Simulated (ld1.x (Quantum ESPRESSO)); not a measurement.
**Os: generating and testing a PAW potential**

Do these settings give a usable potential? It is generated, then checked for transferability, scattering, ghosts and hardness.

The numbers are computed with ld1.x (Quantum ESPRESSO) 7.5 (PBE, scalar-relativistic, spin-unpolarised reference atom).

## Step 1: The design

The settings as typed:

* element: osmium (Os, Z = 76)
* type: PAW
* frozen core: [Kr] 4d10
* valence charge: 30
* reference configuration: 4f14 5s2 5p6 5d6 6s2 6p0
* partial waves: 5s (bound): rcut 1.35, rcutus 1.70 bohr; 6s (bound): rcut 1.35, rcutus 1.70 bohr; 5p (bound): rcut 1.85, rcutus 2.00 bohr; 6p (bound, empty): rcut 1.85, rcutus 2.00 bohr; 5d (bound): rcut 1.15, rcutus 1.55 bohr; 5d channel at 1.9 Ry: rcut 1.15, rcutus 1.55 bohr; 4f (bound): rcut 0.80, rcutus 0.90 bohr; 4f channel at 0.3 Ry: rcut 0.80, rcutus 0.90 bohr
* local potential: all-electron potential smoothed inside 1.85 bohr (lloc = -1)
* core correction: Bessel-smoothed model core inside 0.90 bohr
* augmentation charge: PSQ, inside the norm-conserving radii

The outer shells as boxes (Hund's rule for the drawing; the calculation is spin-unpolarised):

```
[Kr] core
4d [↑↓][↑↓][↑↓][↑↓][↑↓]
4f [↑↓][↑↓][↑↓][↑↓][↑↓][↑↓][↑↓]
5s [↑↓]
5p [↑↓][↑↓][↑↓]
5d [↑↓][↑ ][↑ ][↑ ][↑ ]
6s [↑↓]
6p [  ][  ][  ]
```

An earlier all-electron run gives the scale for the radii.

All-electron outer shells of the reference configuration (PBE, scalar-relativistic, ld1.x):

```tsv
shell	level (eV)	outermost node (bohr)	outermost maximum (bohr)
4p	-471.68	0.23	0.42
4d	-272.86	0.21	0.44
5s	-91.55	0.51	0.91
4f	-51.98	–	0.40
5p	-50.84	0.55	1.03
5d	-6.25	0.60	1.36
6s	-6.15	1.20	2.48
6p	-1.27	1.44	3.56
```

## Step 2: The generation run

Input file Os.in:

```
 &input
   title='Os', zed=76., rel=1, dft='PBE', iswitch=3,
   config='[Xe] 4f14 5d6 6s2 6p0',
   nld=4, rlderiv=2.20, eminld=-9.0, emaxld=5.0, deld=0.04
 /
 &inputp
   pseudotype=3, lpaw=.true., tm=.true., lloc=-1, rcloc=1.85,
   nlcc=.true., new_core_ps=.true., rcore=0.90,
   which_augfun='PSQ', rmatch_augfun_nc=.true.,
   file_pseudopw='Os.UPF', file_wfcaegen='ae.wfc', file_wfcncgen='nc.wfc', file_beta='beta', file_chi='chi', file_wfcusgen='us.wfc'
 /
8
5S  1  0   2.00   0.00  1.35  1.70  0.0
6S  2  0   2.00   0.00  1.35  1.70  0.0
5P  2  1   6.00   0.00  1.85  2.00  0.0
6P  3  1   0.00   0.00  1.85  2.00  0.0
5D  3  2   6.00   0.00  1.15  1.55  0.0
5D  3  2   0.00   1.90  1.15  1.55  0.0
4F  4  3  14.00   0.00  0.80  0.90  0.0
4F  4  3   0.00   0.30  0.80  0.90  0.0
 &test
   configts(1)='4f14 5s2 5p6 5d6 6s2 6p0'
 /
```

Command:

```bash
ld1.x < Os.in > Os.out
```

What the program wrote to Os.out (without the banner and most projector matrices):

```text
     Program LD1 v.7.5
     --------------------------- All-electron run ----------------------------

     Os
     scalar relativistic calculation

     atomic number is 76.00
     dft =PBE   lsd =0 sic =0 latt =0  beta=0.20 tr2=1.0E-14
     Exchange-correlation= PBE
                           (   1   4   3   4   0   0   0)
     mesh =1275 r(mesh) =  98.91557 a.u. xmin = -7.00 dx = 0.01250
     1 Ry =  13.60569312 eV, c = 137.03599908

     n l     nl                  e(Ry)          e(Ha)          e(eV)
     1 0     1S 1( 2.00)     -5430.1462     -2715.0731    -73880.9027
     2 0     2S 1( 2.00)      -945.6987      -472.8494    -12866.8869
     2 1     2P 1( 6.00)      -823.3600      -411.6800    -11202.3830
     3 0     3S 1( 2.00)      -220.0785      -110.0393     -2994.3208
     3 1     3P 1( 6.00)      -184.1637       -92.0819     -2505.6750
     4 0     4S 1( 2.00)       -46.4449       -23.2225      -631.9155
     4 1     4P 1( 6.00)       -34.6678       -17.3339      -471.6795
     3 2     3D 1(10.00)      -144.0773       -72.0387     -1960.2717
     5 0     5S 1( 2.00)        -6.7289        -3.3645       -91.5514
     5 1     5P 1( 6.00)        -3.7366        -1.8683       -50.8392
     4 2     4D 1(10.00)       -20.0549       -10.0275      -272.8609
     4 3     4F 1(14.00)        -3.8204        -1.9102       -51.9789
     5 2     5D 1( 6.00)        -0.4597        -0.2299        -6.2549
     6 0     6S 1( 2.00)        -0.4518        -0.2259        -6.1465
     6 1     6P 1( 0.00)        -0.0933        -0.0466        -1.2693

     final scf error:  2.4E-15 reached in  25 iterations

     Etot =  -34507.716204 Ry,  -17253.858102 Ha, -469501.397054 eV

     Ekin =   38256.971299 Ry,   19128.485650 Ha,  520512.611316 eV
     Encl =  -85532.524044 Ry,  -42766.262022 Ha,-1163729.274172 eV
     Eh   =   13444.156886 Ry,    6722.078443 Ha,  182917.072883 eV
     Exc  =    -676.320346 Ry,    -338.160173 Ha,   -9201.807080 eV

     normalization and overlap integrals

     s(1S/1S) =  1.000000  <r> =   0.0177  <r2> =    0.0004  r(max) =   0.0110
     s(2S/2S) =  1.000000  <r> =   0.0749  <r2> =    0.0066  r(max) =   0.0636
     s(2P/2P) =  1.000000  <r> =   0.0673  <r2> =    0.0055  r(max) =   0.0520
     s(3S/3S) =  1.000000  <r> =   0.1939  <r2> =    0.0430  r(max) =   0.1794
     s(3P/3P) =  1.000000  <r> =   0.1945  <r2> =    0.0439  r(max) =   0.1772
     s(4S/4S) =  1.000000  <r> =   0.4318  <r2> =    0.2104  r(max) =   0.4042
     s(4P/4P) =  1.000000  <r> =   0.4594  <r2> =    0.2400  r(max) =   0.4250
     s(3D/3D) =  1.000000  <r> =   0.1762  <r2> =    0.0364  r(max) =   0.1450
     s(5S/5S) =  1.000000  <r> =   1.0059  <r2> =    1.1360  r(max) =   0.9110
     s(5P/5P) =  1.000000  <r> =   1.1696  <r2> =    1.5498  r(max) =   1.0323
     s(4D/4D) =  1.000000  <r> =   0.4890  <r2> =    0.2767  r(max) =   0.4357
     s(4F/4F) =  1.000000  <r> =   0.5565  <r2> =    0.3822  r(max) =   0.4042
     s(5D/5D) =  1.000000  <r> =   1.8168  <r2> =    3.9997  r(max) =   1.3590
     s(6S/6S) =  1.000000  <r> =   2.9803  <r2> =   10.1824  r(max) =   2.4763
     s(6P/6P) =  1.000000  <r> =   4.6965  <r2> =   26.2011  r(max) =   3.5582

     ------------------------ End of All-electron run ------------------------

     --------------------- Generating PAW atomic setup --------------------

      Generating local potential from pseudized AE potential:
      Matching radius rcloc =   1.8500

      Local pseudo, rcloc= 1.858 Estimated cut-off energy=     7.33 Ry

      Computing core charge for nlcc:

       r > 0.91 : true rho core
      Core charge pseudized with two Bessel functions
      Integrated core pseudo-charge :  11.41
      Wfc-us  5S rcutus= 1.681  Estimated cut-off energy=    19.87 Ry
      Wfc-us  6S rcutus= 1.681  Estimated cut-off energy=    40.12 Ry
      Wfc-us  5P rcutus= 2.002  Estimated cut-off energy=    21.72 Ry
      Wfc-us  6P rcutus= 2.002  Estimated cut-off energy=    40.45 Ry
      Wfc-us  5D rcutus= 1.559  Estimated cut-off energy=    46.36 Ry
      Wfc-us  5D rcutus= 1.559  Estimated cut-off energy=    53.67 Ry
      Wfc-us  4F rcutus= 0.900  Estimated cut-off energy=   198.37 Ry
      Wfc-us  4F rcutus= 0.900  Estimated cut-off energy=   308.35 Ry

     Required augmentation: PSQ   radius:    2.000000

     Q pseudized with Bessel functions
     Expected ecutrho=     940.3648 due to l1=  3   l2=  3

     Estimated PAW energy =-1482.712950 Ryd

     The PAW screened D coefficients
     5.30035     3.56869     0.00000     0.00000     0.00000     0.00000
     0.00000     0.00000
     3.56869     1.60977     0.00000     0.00000     0.00000     0.00000
     0.00000     0.00000
     0.00000     0.00000    -1.27980     0.68373     0.00000     0.00000
     0.00000     0.00000
     0.00000     0.00000     0.68373     0.15534     0.00000     0.00000
     0.00000     0.00000
     0.00000     0.00000     0.00000     0.00000    -0.30050    -0.27147
     0.00000     0.00000
     0.00000     0.00000     0.00000     0.00000    -0.27147    -0.23363
     0.00000     0.00000
     0.00000     0.00000     0.00000     0.00000     0.00000     0.00000
   -14.70568    -8.96985
     0.00000     0.00000     0.00000     0.00000     0.00000     0.00000
    -8.96985    -8.76474

     The PAW descreened D coefficients (US)
    -2.24609    -3.29453     0.00000     0.00000     0.00000     0.00000
     0.00000     0.00000
    -3.29453    -1.56337     0.00000     0.00000     0.00000     0.00000
     0.00000     0.00000
     0.00000     0.00000     2.91452    -0.96426     0.00000     0.00000
     0.00000     0.00000
     0.00000     0.00000    -0.96426    -2.49653     0.00000     0.00000
     0.00000     0.00000
     0.00000     0.00000     0.00000     0.00000    -0.76884    -0.69947
     0.00000     0.00000
     0.00000     0.00000     0.00000     0.00000    -0.69947    -0.63546
     0.00000     0.00000
     0.00000     0.00000     0.00000     0.00000     0.00000     0.00000
    -5.94706    -3.63267
     0.00000     0.00000     0.00000     0.00000     0.00000     0.00000
    -3.63267    -6.32818

     ------------------- End of pseudopotential generation -------------------

     [... the all-electron block is printed once more ...]


     Computing logarithmic derivative in   2.19907
     Computing logarithmic derivative in   2.19907
     Computing the partial wave expansion
     R is outside the sphere for l=    0 j= 0.00
     R is outside the sphere for l=    0 j= 0.00
     R is outside the sphere for l=    1 j= 0.00
     R is outside the sphere for l=    1 j= 0.00
     R is outside the sphere for l=    2 j= 0.00
     R is outside the sphere for l=    2 j= 0.00
     R is outside the sphere for l=    3 j= 0.00
     R is outside the sphere for l=    3 j= 0.00

     ---------------------- Testing the pseudopotential ----------------------

     Os
     scalar relativistic calculation

     atomic number is 76.00   valence charge is 30.00
     dft = SLA  PW   PBX  PBC   lsd =0 sic =0 latt =0  beta=0.20 tr2=1.0E-14
     mesh =1275 r(mesh) =  98.91557 xmin = -7.00 dx = 0.01250

     n l     nl             e AE (Ry)        e PS (Ry)    De AE-PS (Ry)
     4 3     4F   1(14.00)       -3.82038       -3.82022       -0.00015
     1 0     5S   1( 2.00)       -6.72891       -6.72883       -0.00007
     2 1     5P   1( 6.00)       -3.73661       -3.73655       -0.00006
     3 2     5D   1( 6.00)       -0.45972       -0.45970       -0.00003
     2 0     6S   1( 2.00)       -0.45176       -0.45175       -0.00001
     3 1     6P   1( 0.00)       -0.09329       -0.09329       -0.00000

     eps = 8.7E-15  iter =  9

     Etot =  -34507.716204 Ry,  -17253.858102 Ha, -469501.397054 eV
     Etotps = -1482.712956 Ry,    -741.356478 Ha,  -20173.337468 eV

     Ekin =    1500.635637 Ry,     750.317818 Ha,   20417.187962 eV
     Encl =   -3133.019465 Ry,   -1566.509732 Ha,  -42626.901387 eV
     Ehrt =     825.991507 Ry,     412.995754 Ha,   11238.186973 eV
     Ecxc =    -676.320635 Ry,    -338.160318 Ha,   -9201.811016 eV
     (Ecc =     -34.765219 Ry,     -17.382610 Ha,    -473.004903 eV)

     ---------------------- End of pseudopotential test ----------------------
```

Run time: 3 s. Hardware: 1 thread of Neoverse-V1, shared host. (Generation and the later configuration tests together.)

All-electron and pseudo partial waves u(r) = r·R(r), from the program's wave files:

```csv
r (bohr),5d AE,5d PS,6s AE,6s PS
0.100,0.2417,0.0021,0.0603,0.2049
0.200,0.0136,0.0163,0.0448,0.3906
0.300,-0.3023,0.0522,-0.1750,0.5404
0.400,-0.3601,0.1145,-0.1561,0.6421
0.500,-0.2209,0.2023,0.0087,0.6896
0.600,-0.0030,0.3095,0.1760,0.6827
0.700,0.2189,0.4260,0.2802,0.6275
0.800,0.4104,0.5398,0.3107,0.5338
0.900,0.5605,0.6400,0.2804,0.4142
1.000,0.6691,0.7187,0.2082,0.2812
1.100,0.7413,0.7723,0.1118,0.1461
1.200,0.7835,0.8016,0.0050,0.0171
1.300,0.8023,0.8108,-0.1025,-0.1007
1.400,0.8033,0.8059,-0.2043,-0.2055
1.500,0.7916,0.7917,-0.2967,-0.2976
1.600,0.7707,0.7707,-0.3779,-0.3781
1.700,0.7436,0.7436,-0.4473,-0.4473
1.800,0.7126,0.7126,-0.5050,-0.5050
1.900,0.6794,0.6794,-0.5519,-0.5519
2.000,0.6450,0.6450,-0.5886,-0.5886
2.100,0.6104,0.6104,-0.6163,-0.6163
2.200,0.5762,0.5762,-0.6359,-0.6359
2.300,0.5428,0.5428,-0.6485,-0.6485
2.400,0.5105,0.5105,-0.6550,-0.6550
2.500,0.4795,0.4795,-0.6562,-0.6562
2.600,0.4498,0.4498,-0.6530,-0.6530
```

(Part 1 of 2 ends here.)
